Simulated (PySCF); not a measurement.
# C7H10O: runs on many settings, part 3 of 3

PySCF 2.14.0. Atoms count from 0.

### 5 Indirect couplings: PBE/6-311G**

Job settings and geometry (Å):

```
{"job": {"kind": "j", "xc": "PBE", "basis": "6-311G**"}, "charge": 0, "multiplicity": 1}
C     -2.075968    -0.669898    -0.144827
C     -0.562253    -0.498579    -0.216371
C      0.059625    -0.468305     1.180721
C      1.513480    -0.144510     1.120040
C      2.078275     0.486263     0.091836
C      1.310749     0.956433    -1.068893
O      1.835498     1.472514    -2.031110
C     -0.189241     0.786050    -0.953900
H     -2.333023    -1.584116     0.385565
H     -2.531797     0.169246     0.376918
H     -2.501121    -0.722782    -1.144102
H     -0.136090    -1.347036    -0.764319
H     -0.441850     0.294889     1.787597
H     -0.087255    -1.425680     1.686195
H      2.112827    -0.448741     1.968118
H      3.139111     0.689819     0.066894
H     -0.571667     1.649268    -0.399235
H     -0.628059     0.811483    -1.952786
```

With the program's defaults for keys left out, this is: PBE/6-311G** indirect spin-spin coupling, non-relativistic, gas phase.

Standard output:

```text
coarse grid: 14888 points
cycle   1  E = -347.4156864041  dE =  9.531e-01  |g| = 9.705e-01  |ddm| = 3.513e+00
cycle   2  E = -345.2323042817  dE =  2.183e+00  |g| = 2.810e+00  |ddm| = 4.625e+00
cycle   3  E = -347.3909820155  dE = -2.159e+00  |g| = 9.018e-01  |ddm| = 4.432e+00
cycle   4  E = -347.6154524383  dE = -2.245e-01  |g| = 1.540e-01  |ddm| = 9.348e-01
cycle   5  E = -347.6062947774  dE =  9.158e-03  |g| = 2.410e-01  |ddm| = 2.842e-01
cycle   6  E = -347.6209806979  dE = -1.469e-02  |g| = 3.713e-02  |ddm| = 1.966e-01
cycle   7  E = -347.6213511452  dE = -3.704e-04  |g| = 1.198e-02  |ddm| = 3.899e-02
cycle   8  E = -347.6213845320  dE = -3.339e-05  |g| = 2.414e-03  |ddm| = 1.342e-02
cycle   9  E = -347.6213857406  dE = -1.209e-06  |g| = 7.751e-04  |ddm| = 2.706e-03
final grid: 143384 points
cycle  10  E = -347.6186834952  dE = -3.344e-05  |g| = 2.154e-02  |ddm| = 6.267e-02
cycle  11  E = -347.6180634075  dE =  6.201e-04  |g| = 5.825e-02  |ddm| = 6.557e-02
cycle  12  E = -347.6187622729  dE = -6.989e-04  |g| = 9.786e-03  |ddm| = 5.867e-02
cycle  13  E = -347.6187833491  dE = -2.108e-05  |g| = 1.365e-03  |ddm| = 9.572e-03
cycle  14  E = -347.6187836463  dE = -2.972e-07  |g| = 7.660e-04  |ddm| = 1.839e-03
cycle  15  E = -347.6187837957  dE = -1.494e-07  |g| = 2.087e-04  |ddm| = 6.995e-04
cycle  16  E = -347.6187838066  dE = -1.090e-08  |g| = 5.739e-05  |ddm| = 2.183e-04
cycle  17  E = -347.6187838074  dE = -7.710e-10  |g| = 1.070e-05  |ddm| = 5.054e-05
converged SCF energy = -347.6187838074

Indirect spin-spin couplings (Hz)
  i      j    bonds     total        FC       PSO       DSO        SD
  0 C    1 C    1     27.369    27.657    -0.513     0.225         -
  0 C    2 C    2      0.078     0.299    -0.246     0.024         -
  0 C    3 C    3      5.066     5.100     0.024    -0.058         -
  0 C    5 C    3      4.075     4.063     0.049    -0.037         -
  0 C    7 C    2     -0.552    -0.314    -0.268     0.030         -
  0 C    8 H    1    110.953   109.044     1.201     0.708         -
  0 C    9 H    1    112.794   110.894     1.161     0.740         -
  0 C   10 H    1    112.582   110.710     1.166     0.706         -
  0 C   11 H    2     -1.828    -1.752     0.018    -0.094         -
  0 C   12 H    3      2.960     2.973    -0.105     0.092         -
  0 C   13 H    3      1.330     1.361    -0.044     0.014         -
  0 C   14 H    4      0.855     0.897     0.251    -0.293         -
  0 C   15 H    5      0.482     0.538     0.258    -0.313         -
  0 C   16 H    3      2.659     2.686    -0.081     0.055         -
  0 C   17 H    3      2.243     2.264    -0.090     0.069         -
  1 C    2 C    1     26.321    26.615    -0.563     0.269         -
  1 C    3 C    2     -0.579    -0.464    -0.163     0.048         -
  1 C    4 C    3      1.492     1.559    -0.106     0.039         -
  1 C    5 C    2     -0.657    -0.564    -0.181     0.088         -
  1 C    6 O    3     -0.326    -0.426     0.063     0.037         -
  1 C    7 C    1     24.964    25.225    -0.538     0.277         -
  1 C    8 H    2     -2.727    -2.720     0.051    -0.057         -
  1 C    9 H    2     -3.805    -3.841     0.078    -0.043         -
  1 C   10 H    2     -2.711    -2.707     0.050    -0.054         -
  1 C   11 H    1    116.826   115.073     0.537     1.216         -
  1 C   12 H    2     -3.059    -3.111     0.017     0.035         -
  1 C   13 H    2     -2.348    -2.342    -0.005    -0.001         -
  1 C   14 H    3      4.887     4.990     0.256    -0.359         -
  1 C   15 H    4     -0.167    -0.111     0.275    -0.330         -
  1 C   16 H    2     -3.991    -4.032    -0.013     0.054         -
  1 C   17 H    2     -1.786    -1.808     0.012     0.011         -
  2 C    3 C    1     32.589    34.039    -1.691     0.240         -
  2 C    4 C    2     -0.275     0.175    -0.445    -0.006         -
  2 C    5 C    3      3.338     3.360    -0.066     0.044         -
  2 C    6 O    4      0.191     0.169    -0.021     0.043         -
  2 C    7 C    2     -1.525    -1.409    -0.166     0.050         -
  2 C    8 H    3      2.512     2.525    -0.109     0.096         -
  2 C    9 H    3      2.457     2.472    -0.093     0.079         -
  2 C   10 H    3      9.921    10.026     0.283    -0.389         -
  2 C   11 H    2     -1.395    -1.389    -0.034     0.028         -
  2 C   12 H    1    112.964   111.013     0.909     1.041         -
  2 C   13 H    1    116.206   114.347     0.874     0.985         -
  2 C   14 H    2      3.740     4.025    -0.084    -0.201         -
  2 C   15 H    3      7.639     7.852     0.232    -0.445         -
  2 C   16 H    3      3.486     3.439    -0.100     0.147         -
  2 C   17 H    3      6.680     6.772     0.304    -0.395         -
  3 C    4 C    1     64.333    73.266    -9.157     0.225         -
  3 C    5 C    2      2.183     1.628     0.526     0.028         -
  3 C    6 O    3     -2.414    -0.863    -1.608     0.056         -
  3 C    7 C    3     -0.306    -0.233    -0.099     0.026         -
  3 C    8 H    4     -0.240    -0.187     0.142    -0.196         -
  3 C    9 H    4     -0.276    -0.222     0.134    -0.187         -
  3 C   10 H    4      1.575     1.641     0.231    -0.296         -
  3 C   11 H    3      1.309     1.339    -0.120     0.089         -
  3 C   12 H    2     -5.530    -5.564     0.045    -0.010         -
  3 C   13 H    2     -4.948    -4.678    -0.204    -0.066         -
  3 C   14 H    1    134.927   134.139    -0.100     0.888         -
  3 C   15 H    2      1.119     2.836    -1.317    -0.400         -
  3 C   16 H    4     -0.185    -0.049    -0.125    -0.011         -
  3 C   17 H    4      0.420     0.564     0.232    -0.376         -
  4 C    5 C    1     47.458    49.707    -2.568     0.319         -
  4 C    6 O    2     -3.135    -2.515    -0.647     0.027         -
  4 C    7 C    2     14.816    14.843    -0.058     0.031         -
  4 C   11 H    4     -0.255    -0.192    -0.164     0.102         -
  4 C   12 H    3      2.616     2.782     0.038    -0.204         -
  4 C   13 H    3      4.727     4.911     0.215    -0.399         -
  4 C   14 H    2      0.627     2.322    -1.321    -0.374         -
  4 C   15 H    1    139.914   138.834     0.091     0.989         -
  4 C   16 H    3     -0.696    -0.631    -0.023    -0.042         -
  4 C   17 H    3      1.923     2.002     0.314    -0.393         -
  5 C    6 O    1     39.130    20.654    18.572    -0.095         -
  5 C    7 C    1     33.663    35.130    -1.783     0.316         -
  5 C    8 H    4      1.983     2.006     0.204    -0.228         -
  5 C    9 H    4     -0.229    -0.204     0.107    -0.132         -
  5 C   11 H    3      1.991     1.910    -0.210     0.290         -
  5 C   12 H    4     -1.939    -1.833    -0.081    -0.025         -
  5 C   13 H    4     -0.986    -0.931     0.201    -0.255         -
  5 C   14 H    3      9.402     9.471     0.301    -0.370         -
  5 C   15 H    2      0.879     1.329    -0.389    -0.062         -
  5 C   16 H    2     -4.269    -4.364    -0.116     0.211         -
  5 C   17 H    2     -5.097    -4.839    -0.361     0.103         -
  6 O    7 C    2      0.248    -1.698     1.921     0.025         -
  6 O   11 H    4      0.179     0.067     0.025     0.087         -
  6 O   13 H    5     -0.159    -0.252    -0.105     0.198         -
  6 O   15 H    3     -0.770    -0.876     0.074     0.032         -
  6 O   16 H    3     -0.191    -0.434     0.087     0.156         -
  6 O   17 H    3     -0.749    -1.349     0.603    -0.003         -
  7 C    8 H    3      8.692     8.804     0.265    -0.378         -
  7 C    9 H    3      2.407     2.408    -0.113     0.112         -
  7 C   10 H    3      2.077     2.079    -0.106     0.104         -
  7 C   11 H    2     -1.268    -1.267    -0.055     0.054         -
  7 C   12 H    3      1.961     1.936    -0.067     0.092         -
  7 C   13 H    3      6.382     6.479     0.295    -0.392         -
  7 C   14 H    4     -0.526    -0.425     0.268    -0.369         -
  7 C   15 H    3      2.838     2.912     0.347    -0.421         -
  7 C   16 H    1    110.932   108.836     0.984     1.111         -
  7 C   17 H    1    119.159   117.393     0.704     1.062         -
  8 H    9 H    2    -10.551   -10.404     2.283    -2.430         -
  8 H   10 H    2    -11.320   -11.147     2.340    -2.512         -
  8 H   11 H    3      2.676     2.735     0.155    -0.214         -
  8 H   12 H    4     -0.206    -0.155     0.132    -0.184         -
  8 H   14 H    5     -0.156    -0.045     0.689    -0.800         -
  8 H   15 H    6     -0.212    -0.030     0.923    -1.106         -
  8 H   16 H    4     -0.319    -0.091     1.191    -1.419         -
  8 H   17 H    4     -0.282    -0.052     1.182    -1.413         -
  9 H   10 H    2    -10.768   -10.620     2.276    -2.423         -
  9 H   11 H    3      9.965    10.409     2.209    -2.654         -
  9 H   13 H    4     -0.312    -0.194     0.478    -0.596         -
  9 H   15 H    6     -0.192    -0.005     0.916    -1.103         -
  9 H   17 H    4     -0.244    -0.179     0.203    -0.268         -
 10 H   11 H    3      2.848     2.892     0.095    -0.139         -
 10 H   13 H    4     -0.458    -0.220     1.186    -1.424         -
 10 H   14 H    5      0.302     0.489     1.096    -1.283         -
 10 H   15 H    6     -0.162     0.020     0.943    -1.125         -
 10 H   16 H    4     -0.272    -0.184     0.358    -0.447         -
 11 H   12 H    3      8.161     8.580     2.139    -2.559         -
 11 H   13 H    3      3.089     3.068    -0.113     0.134         -
 11 H   14 H    4     -0.601    -0.395     0.872    -1.078         -
 11 H   16 H    3     10.773    11.180     2.131    -2.538         -
 11 H   17 H    3      2.479     2.476     0.052    -0.049         -
 12 H   13 H    2    -15.320   -15.295     1.762    -1.787         -
 12 H   14 H    3      1.639     1.802     0.835    -0.998         -
 12 H   15 H    4     -3.132    -2.836     1.249    -1.545         -
 12 H   16 H    4      0.657     0.397    -1.376     1.636         -
 12 H   17 H    4     -0.552    -0.335     1.202    -1.419         -
 13 H   14 H    3      5.688     5.687    -0.011     0.013         -
 13 H   15 H    4     -1.125    -0.828     1.321    -1.618         -
 13 H   16 H    4     -0.527    -0.300     1.295    -1.522         -
 13 H   17 H    4      1.063     1.316     1.502    -1.755         -
 14 H   15 H    3      8.573     8.913     0.067    -0.407         -
 14 H   16 H    5     -0.248    -0.007     1.004    -1.244         -
 14 H   17 H    5     -0.362    -0.052     1.452    -1.762         -
 15 H   16 H    4     -0.504    -0.258     1.171    -1.416         -
 15 H   17 H    4      0.597     0.903     1.504    -1.810         -
 16 H   17 H    2    -13.023   -13.066     1.676    -1.633         -
```

Run time: 50 s. Hardware: 1 thread of Arm Neoverse V1, shared host; peak memory 0.8 GiB.

This basis has no tight s functions, so the Fermi-contact terms are rough.

In short: J(C4,H15) 139.9 Hz, J(C3,H14) 134.9 Hz, J(C7,H17) 119.2 Hz (means over like pairs).

### 6 NMR shieldings: LC-wPBE/pcSseg-1

Settings changed since step 5:

```diff
@@ -1,2 +1,2 @@
-{"job": {"kind": "j", "xc": "PBE", "basis": "6-311G**"}, "charge": 0, "multiplicity": 1}
+{"job": {"kind": "nmr", "xc": "LC-wPBE", "basis": "pcSseg-1", "pop": false, "scf": {"max_cycle": 78}}, "charge": 0, "multiplicity": 2}
 C     -2.075968    -0.669898    -0.144827
```

Level: LC-wPBE/pcSseg-1.

Standard output:

```text
RuntimeError: Electron number 60 and spin 1 are not consistent
Note mol.spin = 2S = Nalpha - Nbeta, not 2S+1
```

Run time: 0.02 s. Hardware: 1 thread of Arm Neoverse V1, shared host.

**What went wrong.** Charge and multiplicity don't fit the number of electrons: an even count needs an odd multiplicity, and the reverse. The remedy is to mend the charge or the multiplicity.

### 7 Run by run: spin-spin couplings

Couplings (Hz), each a mean over the pairs like the one named, with basis size and wall time:

| run | C3–H14 | C4–H15 | C3–C4 | C7–H17 | C2–H13 | C0–H8 | C1–H11 | functions | time |
| --- | --- | --- | --- | --- | --- | --- | --- | --- | --- |
| PBE0/def2-SVP in cyclohexane | 225.4 | 225.3 | 179.9 | 173.5 | 170.8 | 164.5 | 163.6 | 162 | 34 s |
| PBE/6-311G** | 134.9 | 139.9 | 64.3 | 119.2 | 116.2 | 112.1 | 116.8 | 204 | 50 s |

### 8 Summary of results

This closing draws on all 3 parts.

| quantity | value |
| --- | --- |
| lowest singlet (PBE0/IGLO-II) | 3.71 eV (335 nm), f = 0.000 |
| brightest single state of those computed | state 2, 6.28 eV, f = 0.264 |
| lowest triplet | 3.17 eV |
| 13C shifts against TMS (B3LYP/pcSseg-0) | 214.4, 159.0, 140.9, 53.1, 39.0, 35.1, 27.8 ppm |
| 1H shifts against TMS (B3LYP/pcSseg-0, means over atoms taken as alike) | 7.11, 5.96, 2.40, 2.34, 2.33, 2.16, 2.04, 1.40 ppm |
| 17O shifts against H2O (B3LYP/pcSseg-0) | 769.5 ppm |
| largest coupling of the table (PBE0/def2-SVP) | 1J(C,H) C3–H14, 225.4 Hz |
| range of J(C3,H14), mean over like pairs | 134.9 to 225.4 Hz |
| property runs in this session | 5, of which 1 failed and 0 gave unsound results |

**Reading.** Single values in the summary come from the first run of each kind that ended normally (PBE0/IGLO-II; B3LYP/pcSseg-0; PBE0/def2-SVP), which need not be the best level. The first singlet state (HOMO→LUMO 0.97) lies at 3.71 eV and is dark; of the 12 states computed, the strongest absorption comes from state 2 at 6.28 eV. The lowest triplet lies 0.54 eV below the lowest singlet. At B3LYP/pcSseg-0: The widest tensor belongs to O6: span 1564 ppm, with a paramagnetic part of -819 ppm. Of the pairs tabulated at PBE0/def2-SVP, C3–H14 couples most strongly (225.4 Hz; Fermi contact 225.0 Hz). Couplings across rotatable bonds belong to this one conformer; where others are populated, the observed values are averages. The coupling C3–H14, as a mean over pairs of its kind, runs from 134.9 Hz (PBE/6-311G**) to 225.4 Hz (PBE0/def2-SVP in cyclohexane). Couplings from bases without tight functions are rough.
